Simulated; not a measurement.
**LuPt: what a guessed cell relaxes into**

Where does this trial cell of LuPt go when cell and atoms are let free?

Method: DFT PBE, scalar-relativistic, plane waves, PAW.

### 1 The structure to begin with

The structure is cubic, space group Fm-3m (No. 225). The conventional cell has a = 5.755 Å, b = 5.755 Å, c = 5.755 Å, α = 90.00°, β = 90.00°, γ = 90.00°. Lu (site symmetry m-3m) is surrounded by 6 Pt at 2.88 Å. Around Pt (site symmetry m-3m) lie 6 Lu at 2.88 Å.

Structure file:

```cif
data_structure
_symmetry_space_group_name_H-M 'P 1'
_symmetry_Int_Tables_number 1
_cell_length_a 4.0696
_cell_length_b 4.0696
_cell_length_c 4.0696
_cell_angle_alpha 60.000
_cell_angle_beta 60.000
_cell_angle_gamma 60.000
_cell_volume 47.66
loop_
_atom_site_label
_atom_site_type_symbol
_atom_site_fract_x
_atom_site_fract_y
_atom_site_fract_z
_atom_site_occupancy
Lu1 Lu 0.00000 0.00000 0.00000 1
Pt1 Pt 0.50000 0.50000 0.50000 1
```

The cell is invented: random cell by space group and Wyckoff sites (Fm-3m, No. 225). The dimensions are guesses.

### 2 The guess as it stands, on a coarse mesh

input.yaml reads:

```yaml
crystal:
  lattice:
    - [0.0, 2.87766972, 2.87766972]
    - [2.87766972, 0.0, 2.87766972]
    - [2.87766972, 2.87766972, 0.0]
  atoms:
    - { symbol: Lu, position: [0.0, 0.0, 0.0] }
    - { symbol: Pt, position: [0.5, 0.5, 0.5] }
basis:
  ecutwfc: 420
kpoints:
  mp_grid: { grid: [6, 6, 6] }
hamiltonian:
  xc: pbe
scf:
  occupations: { method: gaussian, width: 0.1 }
  lower_state_search: "off"
output:
  forces: true
  stress: true
  eigenvalues: true
```

On the command line:

```
> dft run input.yaml --threads 1 --pin off --max-ram 2560MiB --backend cpu --events-out ev --progress --plain --runs-dir out
```

What it wrote, shortened:

```text
Warning: RAYON_NUM_THREADS=1 ignored (pool sized by the plan → 1); use --threads N
[...]
Pseudopotentials: kind: paw
Pseudopotential: Lu, paw, valence charge 25, recommended cutoff 420 eV (normal), Lu.paw
Pseudopotential: Pt, paw, valence charge 18, recommended cutoff 420 eV (normal), Pt.paw
Functional definition: PBE
[...]
Crystal: 2 atoms, lattice volume = 47.660 Å³
Basis set: ecut = 420 eV, 941 PW (Γ), exchange–correlation on 60×60×60 points (8 copies of the dense FFT grid, shifted against one another)
Bands: 26, of which v1, the nominal top of the filled ones, is band 22 counted from 1 (21 counted from 0)
Symmetry: 48 space group operations
Space group: Fm-3m (ITA 225), of the structure as read, at distance tolerance 3.6e-5 Å
k-points: 16 of 216
[...]
SCF iter   1: F=—  HF=-27257.530406 eV  |F-HF|=—  |Δ(HF+E_count)|=         —  Δρ=1.90e-3  dr2=2.61e-3  ethr=1.77e-3  ⟨swp⟩=5.2  Hψ=2075  notcnv=0
[...]
SCF iter   6: F=-27257.529285 eV  HF=-27257.529285 eV  |F-HF|=3.19e-9  |Δ(HF+E_count)|=   9.07e-8  Δρ=8.77e-6  dr2=1.96e-8  ethr=2.33e-10  ⟨swp⟩=9.4  Hψ=2525  notcnv=0
[...]
SCF converged after 6 iterations
Free energy (F): -27257.529285 eV
[...]
E sigma→0 (E₀):  -27257.524396 eV
Entropy (-TS):   -0.009779 eV (-4.890 meV/atom)
Fermi energy:    15.140042 eV
[...]
--- Forces (eV/Å), atoms counted from 1 ---
  atom   1  Lu    -0.00000000     0.00000000    -0.00000000
  atom   2  Pt     0.00000000    -0.00000000    -0.00000000
[...]
--- Stress (GPa, compression-positive) ---
       -4.000018       0.000000       0.000000
        0.000000      -4.000018       0.000000
        0.000000       0.000000      -4.000018
  P = ⅓ Tr σ = -4.0000 GPa (-40.000 kbar)
--- Band table (eV; the first three rows and the last of 16) ---
  k-point 0: bands = ["-82.6747", "-40.8610", "-36.9198", "-36.9198", "-36.9198", "-11.5012", "-11.5012", "-11.5012", "8.3351", "10.3896", "10.3952", "10.3952", "10.3952", "10.4261", "10.4261", "10.4261", "11.5533", "11.5533", "11.8470", "11.8470", "11.8470", "19.4603", "19.4603", [...]
[...]
```

Run time: 1.5 s. Hardware: 1 thread of Arm Neoverse V1, shared host; peak memory 0.31 GiB.

Read-out: pressure -4.0 GPa, largest force 0.00 eV/Å, gap on this mesh none (metal). A guess like this is first relaxed loosely on the coarse mesh.

### 3 Coarse relaxation

input.yaml, as its differences from that of step 2:

```diff
@@ -21 +21,6 @@
   eigenvalues: true
+relax:
+  adjacent_minimum: "off"
+  f_tol: 0.04
+  max_steps: 70
+  cell: { stress_tol: 0.4 }
```

On the command line:

```
> dft run input.yaml --threads 1 --pin off --max-ram 2560MiB --backend cpu --events-out ev --progress --plain --runs-dir out
```

What it wrote:

```text
Warning: RAYON_NUM_THREADS=1 ignored (pool sized by the plan → 1); use --threads N
Engine: dft, aarch64-unknown-linux-gnu
[... 4 set-up lines as earlier in the session ...]
  parameter kappa = 0.804
  parameter beta = 0.06672455060314922
  exchange = pbe_x(kappa = kappa, mu = beta*pi^2/3)
  correlation = pbe_c(beta = beta)
Crystal: 2 atoms, lattice volume = 47.660 Å³
Basis set: ecut = 420 eV, 941 PW (Γ), exchange–correlation on 60×60×60 points (8 copies of the dense FFT grid, shifted against one another)
Bands: 26, of which v1, the nominal top of the filled ones, is band 22 counted from 1 (21 counted from 0)
[... 2 set-up lines as earlier in the session ...]
k-points: 16 of 216
Non-local potential: Lu, projectors of the file, l = 0: 3, l = 1: 2, l = 2: 2, l = 3: 3
Non-local potential: Pt, projectors of the file, l = 0: 3, l = 1: 2, l = 2: 2, l = 3: 1
PAW form: soft (Blöchl's): semilocal exchange-correlation on the pseudo side does not see the compensation charge
PAW one-centre angular grid: Lu, 590 points (default); XC on 64 Gauss nodes
PAW one-centre angular grid: Pt, 590 points (default); XC on 64 Gauss nodes
Initial density: superposition of atomic densities (neutral atoms: chi_scale 0, normalization atom), corrected by the library's trained network
Initial wavefunctions: pseudopotential atomic-orbital guess
Functional: x = pbe(κ = 0.804, μ = 0.2195149727645171), c = pbe(β = 0.06672455060314922)
SCF iter   1: F=—  HF=-27257.530406 eV  |F-HF|=—  |Δ(HF+E_count)|=         —  Δρ=1.90e-3  dr2=2.61e-3  ethr=1.77e-3  ⟨swp⟩=5.2  Hψ=2075  notcnv=0
preconditioner: auto → none  [insulator: Δε(μ)=0.127 eV  Ē_g=11.155 eV  σ=0.100 eV  W_gap=0.60  n_scr=14 (ndim 8)  ℏωp=30.9 eV  f_vac=0.000  D(μ)=1.98/eV (n_scr^D=14)  ε∞_Penn≈8.7]
SCF iter   2: F=—  HF=-27257.529308 eV  |F-HF|=—  |Δ(HF+E_count)|=   1.10e-3  Δρ=6.65e-4  dr2=2.77e-4  ethr=6.07e-6  ⟨swp⟩=2.8  Hψ=992  notcnv=0
SCF iter   3: F=—  HF=-27257.529346 eV  |F-HF|=—  |Δ(HF+E_count)|=   3.81e-5  Δρ=5.06e-4  dr2=6.88e-5  ethr=6.45e-7  ⟨swp⟩=3.2  Hψ=918  notcnv=0
SCF iter   4: F=—  HF=-27257.529284 eV  |F-HF|=—  |Δ(HF+E_count)|=   6.16e-5  Δρ=1.26e-4  dr2=4.92e-6  ethr=1.60e-7  ⟨swp⟩=3.1  Hψ=880  notcnv=0
SCF iter   5: F=—  HF=-27257.529285 eV  |F-HF|=—  |Δ(HF+E_count)|=   1.25e-6  Δρ=2.68e-5  dr2=1.45e-7  ethr=1.14e-8  ⟨swp⟩=2.1  Hψ=754  notcnv=0
SCF iter   6: F=-27257.529285 eV  HF=-27257.529285 eV  |F-HF|=3.19e-9  |Δ(HF+E_count)|=   9.07e-8  Δρ=8.77e-6  dr2=1.96e-8  ethr=2.33e-10  ⟨swp⟩=9.4  Hψ=2525  notcnv=0
SCF 1 converged in 6 iterations: F = -27257.529285 eV  dr2 = 1.96e-8
relax step   1: F+E_penalty+E_count = -27257.52928548 eV  Δ(F+E_penalty+E_count) = +0.000e0 eV  max|allowed force component| = 6.810e-29 eV/Å  Δτ_max = 0.0000 Å  P = -4.000 GPa  Ω = 47.660 Å³  (6 SCF iters, dr2 threshold 1.00e-7 eV, accepted)
Crystal: 2 atoms, lattice volume = 42.762 Å³
Basis set: ecut = 420 eV, 869 PW (Γ), exchange–correlation on 60×60×60 points (8 copies of the dense FFT grid, shifted against one another)
Initial density: handed on by an earlier stage of this run
Initial wavefunctions: those handed on with the density
iter 1 solved again at ethr=7.04e-4 eV; its pass at ethr=3.10e-3 eV (dr2=3.03e-1 eV) is discarded
SCF iter   1: F=—  HF=-27257.568823 eV  |F-HF|=—  |Δ(HF+E_count)|=         —  Δρ=1.95e-2  dr2=3.04e-1  ethr=7.04e-4  ⟨swp⟩=1.9  Hψ=2891  notcnv=0
preconditioner: auto → Kerker (q_TF=auto, 2.731 Å⁻¹)  [metal: Δε(μ)=0.065 eV  Ē_g=11.456 eV  σ=0.100 eV  W_gap=0.34  n_scr=14 (ndim 8)  ℏωp=32.6 eV  f_vac=0.000  D(μ)=2.31/eV (n_scr^D=14)]
SCF iter   2: F=—  HF=-27257.507578 eV  |F-HF|=—  |Δ(HF+E_count)|=   6.12e-2  Δρ=5.82e-3  dr2=2.37e-2  ethr=7.04e-4  ⟨swp⟩=2.6  Hψ=601  notcnv=0
preconditioner: auto → none  [insulator: Δε(μ)=0.112 eV  Ē_g=11.424 eV  σ=0.100 eV  W_gap=0.54  n_scr=14 (ndim 8)  ℏωp=32.6 eV  f_vac=0.000  D(μ)=1.93/eV (n_scr^D=14)  ε∞_Penn≈9.2]
SCF iter   3: F=—  HF=-27257.502552 eV  |F-HF|=—  |Δ(HF+E_count)|=   5.03e-3  Δρ=1.87e-3  dr2=1.23e-3  ethr=5.52e-5  ⟨swp⟩=2.0  Hψ=723  notcnv=0  defer=1
SCF iter   4: F=—  HF=-27257.503293 eV  |F-HF|=—  |Δ(HF+E_count)|=   7.41e-4  Δρ=1.43e-3  dr2=5.23e-4  ethr=2.85e-6  ⟨swp⟩=3.1  Hψ=925  notcnv=0  defer=1
SCF iter   5: F=—  HF=-27257.503142 eV  |F-HF|=—  |Δ(HF+E_count)|=   1.51e-4  Δρ=2.39e-4  dr2=2.42e-5  ethr=1.22e-6  ⟨swp⟩=3.0  Hψ=871  notcnv=0  defer=1
SCF iter   6: F=—  HF=-27257.503094 eV  |F-HF|=—  |Δ(HF+E_count)|=   4.84e-5  Δρ=1.24e-4  dr2=5.26e-6  ethr=5.64e-8  ⟨swp⟩=3.0  Hψ=946  notcnv=0  defer=1
SCF iter   7: F=—  HF=-27257.503086 eV  |F-HF|=—  |Δ(HF+E_count)|=   7.94e-6  Δρ=5.14e-5  dr2=6.49e-7  ethr=1.22e-8  ⟨swp⟩=3.0  Hψ=896  notcnv=0  defer=1
SCF iter   8: F=-27257.503085 eV  HF=-27257.503085 eV  |F-HF|=3.55e-8  |Δ(HF+E_count)|=   4.07e-7  Δρ=7.30e-6  dr2=9.34e-9  ethr=4.65e-10  ⟨swp⟩=10.6  Hψ=2662  notcnv=0
SCF 2 converged in 8 iterations: F = -27257.503085 eV  dr2 = 9.34e-9
relax step   2: F+E_penalty+E_count = -27257.50308522 eV  Δ(F+E_penalty+E_count) = +2.620e-2 eV  max|allowed force component| = 1.735e-28 eV/Å  Δτ_max = 0.0000 Å  P = +6.879 GPa  Ω = 42.762 Å³  energy of the carried Pulay correction = +1.814e-3 eV  (8 SCF iters, dr2 threshold 2.00e-7 eV, rejected (line search))
Crystal: 2 atoms, lattice volume = 45.734 Å³
Basis set: ecut = 420 eV, 893 PW (Γ), exchange–correlation on 60×60×60 points (8 copies of the dense FFT grid, shifted against one another)
iter 1 solved again at ethr=2.86e-4 eV; its pass at ethr=3.10e-3 eV (dr2=1.23e-1 eV) is discarded
SCF iter   1: F=—  HF=-27257.586334 eV  |F-HF|=—  |Δ(HF+E_count)|=         —  Δρ=1.19e-2  dr2=1.25e-1  ethr=2.86e-4  ⟨swp⟩=2.0  Hψ=2650  notcnv=0
preconditioner: auto → none  [insulator: Δε(μ)=0.119 eV  Ē_g=11.210 eV  σ=0.100 eV  W_gap=0.59  n_scr=14 (ndim 8)  ℏωp=31.5 eV  f_vac=0.000  D(μ)=1.82/eV (n_scr^D=14)  ε∞_Penn≈8.9]
SCF iter   2: F=—  HF=-27257.560209 eV  |F-HF|=—  |Δ(HF+E_count)|=   2.61e-2  Δρ=3.33e-3  dr2=6.82e-3  ethr=2.86e-4  ⟨swp⟩=2.8  Hψ=718  notcnv=0
SCF iter   3: F=—  HF=-27257.558229 eV  |F-HF|=—  |Δ(HF+E_count)|=   1.98e-3  Δρ=1.15e-3  dr2=7.54e-4  ethr=1.59e-5  ⟨swp⟩=2.8  Hψ=978  notcnv=0
SCF iter   4: F=—  HF=-27257.557599 eV  |F-HF|=—  |Δ(HF+E_count)|=   6.30e-4  Δρ=8.23e-4  dr2=1.51e-4  ethr=1.75e-6  ⟨swp⟩=3.0  Hψ=869  notcnv=0  defer=4
SCF iter   5: F=—  HF=-27257.557555 eV  |F-HF|=—  |Δ(HF+E_count)|=   4.37e-5  Δρ=1.60e-4  dr2=8.05e-6  ethr=3.51e-7  ⟨swp⟩=3.1  Hψ=988  notcnv=0  defer=4
SCF iter   6: F=—  HF=-27257.557565 eV  |F-HF|=—  |Δ(HF+E_count)|=   9.98e-6  Δρ=5.89e-5  dr2=6.87e-7  ethr=1.87e-8  ⟨swp⟩=2.4  Hψ=781  notcnv=0  defer=4
SCF iter   7: F=—  HF=-27257.557555 eV  |F-HF|=—  |Δ(HF+E_count)|=   9.76e-6  Δρ=7.54e-6  dr2=1.10e-8  ethr=1.60e-9  ⟨swp⟩=2.2  Hψ=739  notcnv=0  defer=4
SCF iter   8: F=-27257.557555 eV  HF=-27257.557555 eV  |F-HF|=6.55e-11  |Δ(HF+E_count)|=   9.70e-9  Δρ=9.86e-7  dr2=2.05e-10  ethr=2.98e-12  ⟨swp⟩=9.8  Hψ=2653  notcnv=0
SCF 3 converged in 8 iterations: F = -27257.557555 eV  dr2 = 2.05e-10
relax step   3: F+E_penalty+E_count = -27257.55755514 eV  Δ(F+E_penalty+E_count) = -2.827e-2 eV  max|allowed force component| = 4.470e-29 eV/Å  Δτ_max = 0.0000 Å  P = -0.455 GPa  Ω = 45.734 Å³  energy of the carried Pulay correction = +6.905e-4 eV  (8 SCF iters, accepted)
Crystal: 2 atoms, lattice volume = 45.498 Å³
iter 1 solved again at ethr=1.56e-6 eV; its pass at ethr=3.10e-3 eV (dr2=6.69e-4 eV) is discarded
SCF iter   1: F=—  HF=-27257.558109 eV  |F-HF|=—  |Δ(HF+E_count)|=         —  Δρ=9.19e-4  dr2=7.42e-4  ethr=1.56e-6  ⟨swp⟩=2.3  Hψ=2186  notcnv=0
preconditioner: auto → none  [insulator: Δε(μ)=0.122 eV  Ē_g=11.258 eV  σ=0.100 eV  W_gap=0.58  n_scr=14 (ndim 8)  ℏωp=31.6 eV  f_vac=0.000  D(μ)=1.92/eV (n_scr^D=14)  ε∞_Penn≈8.9]
SCF iter   2: F=—  HF=-27257.557965 eV  |F-HF|=—  |Δ(HF+E_count)|=   1.44e-4  Δρ=2.65e-4  dr2=5.11e-5  ethr=1.56e-6  ⟨swp⟩=1.9  Hψ=539  notcnv=0
SCF iter   3: F=—  HF=-27257.557951 eV  |F-HF|=—  |Δ(HF+E_count)|=   1.37e-5  Δρ=5.78e-5  dr2=1.89e-6  ethr=1.19e-7  ⟨swp⟩=2.0  Hψ=672  notcnv=0
SCF iter   4: F=—  HF=-27257.557950 eV  |F-HF|=—  |Δ(HF+E_count)|=   4.34e-7  Δρ=5.77e-5  dr2=8.09e-7  ethr=4.40e-9  ⟨swp⟩=3.0  Hψ=942  notcnv=0
iter 5 did not close the SCF: its close was put off for the readings that it lacked (scf_convergence_deferred on its scf_iter line)
SCF iter   5: F=-27257.557950 eV  HF=-27257.557950 eV  |F-HF|=2.23e-8  |Δ(HF+E_count)|=   3.63e-7  Δρ=9.88e-6  dr2=2.56e-8  ethr=1.88e-9  ⟨swp⟩=3.0  Hψ=838  notcnv=0
SCF iter   6: F=-27257.557950 eV  HF=-27257.557950 eV  |F-HF|=4.37e-10  |Δ(HF+E_count)|=   3.02e-9  Δρ=3.89e-6  dr2=3.54e-9  ethr=5.96e-11  ⟨swp⟩=4.6  Hψ=2168  notcnv=0
SCF 4 converged in 6 iterations: F = -27257.557950 eV  dr2 = 3.54e-9
relax step   4: F+E_penalty+E_count = -27257.55795005 eV  Δ(F+E_penalty+E_count) = -3.949e-4 eV  max|allowed force component| = 3.057e-29 eV/Å  Δτ_max = 0.0000 Å  P = +0.037 GPa  Ω = 45.498 Å³  energy of the carried Pulay correction = +7.770e-4 eV  (6 SCF iters, dr2 threshold 2.00e-7 eV, accepted)
Basis set: ecut = 420 eV, 893 PW (Γ), exchange–correlation on 54×54×54 points (8 copies of the dense FFT grid, shifted against one another)
Initial wavefunctions: pseudopotential atomic-orbital guess (no wavefunctions were taken with the density)
iter 1 solved again at ethr=7.86e-9 eV; its pass at ethr=3.10e-3 eV (dr2=3.38e-6 eV) is discarded
SCF iter   1: F=—  HF=-27257.557237 eV  |F-HF|=—  |Δ(HF+E_count)|=         —  Δρ=8.74e-5  dr2=5.90e-7  ethr=7.86e-9  ⟨swp⟩=5.3  Hψ=4020  notcnv=0
preconditioner: auto → none  [insulator: Δε(μ)=0.124 eV  Ē_g=11.255 eV  σ=0.100 eV  W_gap=0.59  n_scr=14 (ndim 8)  ℏωp=31.6 eV  f_vac=0.000  D(μ)=1.91/eV (n_scr^D=14)  ε∞_Penn≈8.9]
SCF iter   2: F=—  HF=-27257.557235 eV  |F-HF|=—  |Δ(HF+E_count)|=   1.65e-6  Δρ=4.73e-5  dr2=2.96e-7  ethr=1.37e-9  ⟨swp⟩=3.0  Hψ=927  notcnv=0
SCF iter   3: F=—  HF=-27257.557235 eV  |F-HF|=—  |Δ(HF+E_count)|=   2.36e-8  Δρ=2.47e-5  dr2=4.23e-8  ethr=6.89e-10  ⟨swp⟩=3.1  Hψ=845  notcnv=0
SCF iter   4: F=—  HF=-27257.557235 eV  |F-HF|=—  |Δ(HF+E_count)|=   2.48e-8  Δρ=1.13e-5  dr2=8.37e-9  ethr=9.83e-11  ⟨swp⟩=2.3  Hψ=808  notcnv=0
iter 5 did not close the SCF: its close was put off for the readings that it lacked (scf_convergence_deferred on its scf_iter line)
SCF iter   5: F=-27257.557235 eV  HF=-27257.557235 eV  |F-HF|=8.51e-10  |Δ(HF+E_count)|=   1.04e-8  Δρ=3.11e-6  dr2=6.50e-10  ethr=1.95e-11  ⟨swp⟩=2.1  Hψ=760  notcnv=0
SCF iter   6: F=-27257.557235 eV  HF=-27257.557235 eV  |F-HF|=2.18e-11  |Δ(HF+E_count)|=  9.97e-10  Δρ=5.19e-7  dr2=1.76e-11  ethr=1.51e-12  ⟨swp⟩=4.3  Hψ=2178  notcnv=0
SCF 5 converged in 6 iterations: F = -27257.557235 eV  dr2 = 1.76e-11
relax step   5: F+E_penalty+E_count = -27257.55723543 eV  Δ(F+E_penalty+E_count) = +7.146e-4 eV  max|allowed force component| = 3.826e-29 eV/Å  Δτ_max = 0.0000 Å  P = +0.035 GPa  Ω = 45.498 Å³  stress off target by 3.52e-2 GPa  SCF on the basis re-selected at this cell (its energy is not comparable with the rows above)  (6 SCF iters)
basis re-selected at this cell: Δ(F+E_penalty+E_count) = +7.146e-4 eV, ΔP = -0.002 GPa vs the last step (what re-selecting the basis moved, of the pressure what is left beyond the Pulay correction that the steps carried, after the strain that the cell walked since its last selection, with what the two solves' SCF thresholds leave and, on support functions, any second-order correction that the steps lacked; it is no measure of the basis error at this ecutwfc). The dense FFT grid was sized anew with the basis: this SCF ran on 27×27×27 points, the steps before it on 30×30×30, so part of this shift can come from that change (see relax.cell in the input reference). This SCF's stress stands 3.52e-2 GPa from its target on what of the cell is left free (relax.cell.stress_tol is 4.00e-1 GPa) and its largest allowed force component is 3.83e-29 eV/Å (relax.f_tol is 4.00e-2 eV/Å): within both
SCF converged after 6 iterations
Free energy (F): -27257.557235 eV
Harris-Foulkes:  -27257.557235 eV  (|F-HF|=2.18e-11)
Internal energy: -27257.547695 eV  (E = F + TS)
E sigma→0 (E₀):  -27257.552465 eV
Entropy (-TS):   -0.009540 eV (-4.770 meV/atom)
Fermi energy:    16.026237 eV
--- Per-component energies (eV) ---
  E_band       = -194.266875
  E_kinetic    = 1059.281380
  E_local      = -8489.669608  (includes V_loc(G=0)·N_el)
  E_nonlocal   = 777.035738
  E_hartree    = 3480.454868
  E_xc         = -481.077360
  E_vxc        = -562.445983  (∫ρ·V_xc dr)
  E_paw        = -16829.609302  (= ΣΔE_a)
  E_vpaw       = 60.621637  (= ΣTr[D̂ρ^β])
  E_aug_tail   = 0.000239  (compensation charges beyond the density's cutoff)
  E_ewald      = -6773.963650
  E_smearing   = -0.009540  (= −TS)
  E_closure    = -0.000000  (closes the sum)
  Σ components = -27257.557235   (vs F -27257.557235, Δ=0.00e0)
--- Forces (eV/Å), atoms counted from 1 ---
  atom   1  Lu    -0.00000000     0.00000000     0.00000000
  atom   2  Pt     0.00000000     0.00000000    -0.00000000
  max |Σ_I F_I| component: 7.49e-29 eV/Å
--- Stress (GPa, compression-positive) ---
        0.035163       0.000000       0.000000
        0.000000       0.035163      -0.000000
        0.000000      -0.000000       0.035163
  P = ⅓ Tr σ = 0.0352 GPa (0.352 kbar)
--- Band table (eV; the first three rows and the last of 16) ---
  k-point 0: bands = ["-81.9024", "-39.8415", "-36.1535", "-36.1535", "-36.1535", "-10.4953", "-10.4953", "-10.4953", "9.0007", "11.3977", "11.4037", "11.4037", "11.4037", "11.4398", "11.4398", "11.4398", "12.2271", "12.2271", "12.5228", "12.5228", "12.5228", "20.5240", "20.5240", "20.5240", "22.7187", "22.7187"]
  k-point 1: bands = ["-81.9024", "-39.8416", "-36.1537", "-36.1537", "-36.1532", "-10.5289", "-10.5043", "-10.5043", "9.5464", "11.3801", "11.3801", "11.3831", "11.4049", "11.4102", "11.4102", "11.4402", "12.4763", "12.4763", "12.5558", "12.7610", "12.7610", "19.3457", "20.0309", "20.0309", "21.2957", "21.2957"]
  k-point 2: bands = ["-81.9024", "-39.8418", "-36.1539", "-36.1539", "-36.1525", "-10.5950", "-10.5221", "-10.5221", "10.9998", "11.3513", "11.3513", "11.3542", "11.3713", "11.3713", "11.4280", "11.4410", "12.7253", "12.9916", "12.9916", "13.3672", "13.3672", "16.8285", "18.2985", "18.2985", "20.7014", "20.7014"]
  k-point 15: bands = ["-81.9023", "-39.8381", "-36.1576", "-36.1562", "-36.1538", "-10.5811", "-10.5518", "-10.5511", "11.3613", "11.3709", "11.3900", "11.4017", "11.4151", "11.4186", "11.4309", "12.1677", "12.1853", "12.9453", "13.2306", "13.2799", "13.9322", "16.6568", "17.8641", "18.2107", "21.2568", "21.2643"]
--- Relaxed structure (4 steps of the walk, 3 accepted, 1 SCFs on fresh bases) ---
  F+E_penalty+E_count = -27257.55723543 eV   max|allowed force component| = 3.826e-29 eV/Å   (the final SCF, on the basis selected at the relaxed cell)
  cell:  # Å, volume = 45.4985 Å³
    - [-8.407363854277723e-34, 2.833493914255959, 2.833493914255959]
    - [2.833493914255959, 4.076297626316472e-34, 2.833493914255959]
    - [2.833493914255959, 2.833493914255959, 5.859677837829928e-34]
  atoms:
    - { symbol: Lu, position: [1.318839099047028e-46, -1.6992734545413631e-46, -2.6123159077277667e-46] }
    - { symbol: Pt, position: [0.5, 0.5, 0.5] }
```

Run time: 8.4 s. Hardware: 1 thread of Arm Neoverse V1, shared host; peak memory 0.33 GiB.

The steps of the relaxation:

```csv
step,energy from step 1 (eV/cell),largest force component (eV/Å),pressure (GPa),volume (Å³)
1,0.0000,0.0000,-4.00,47.66
2,0.0262,0.0000,6.88,42.76
3,-0.0283,0.0000,-0.45,45.73
4,-0.0287,0.0000,0.04,45.50
5,-0.0279,0.0000,0.04,45.50
```

Step 1 is the start. Step 5 repeats the geometry before it on a plane-wave basis chosen anew for that cell, so its energy need not be comparable with the rows above. Step 2 was tried and not accepted.

Lengths and angles in the start's conventional setting:

|  | before | after | change |
| --- | --- | --- | --- |
| a (Å) | 5.755 | 5.667 | -1.5 % |
| b (Å) | 5.755 | 5.667 | -1.5 % |
| c (Å) | 5.755 | 5.667 | -1.5 % |
| volume (Å³/atom) | 23.83 | 22.75 | -4.5 % |
| shortest distance (Å) | 2.878 | 2.833 | -1.5 % |
| space group (0.01 Å) | Fm-3m | Fm-3m | same |

Forces and stress were held to the start's 48 operations: a distortion of lower symmetry was not tested.

[end of part 1 of 2]
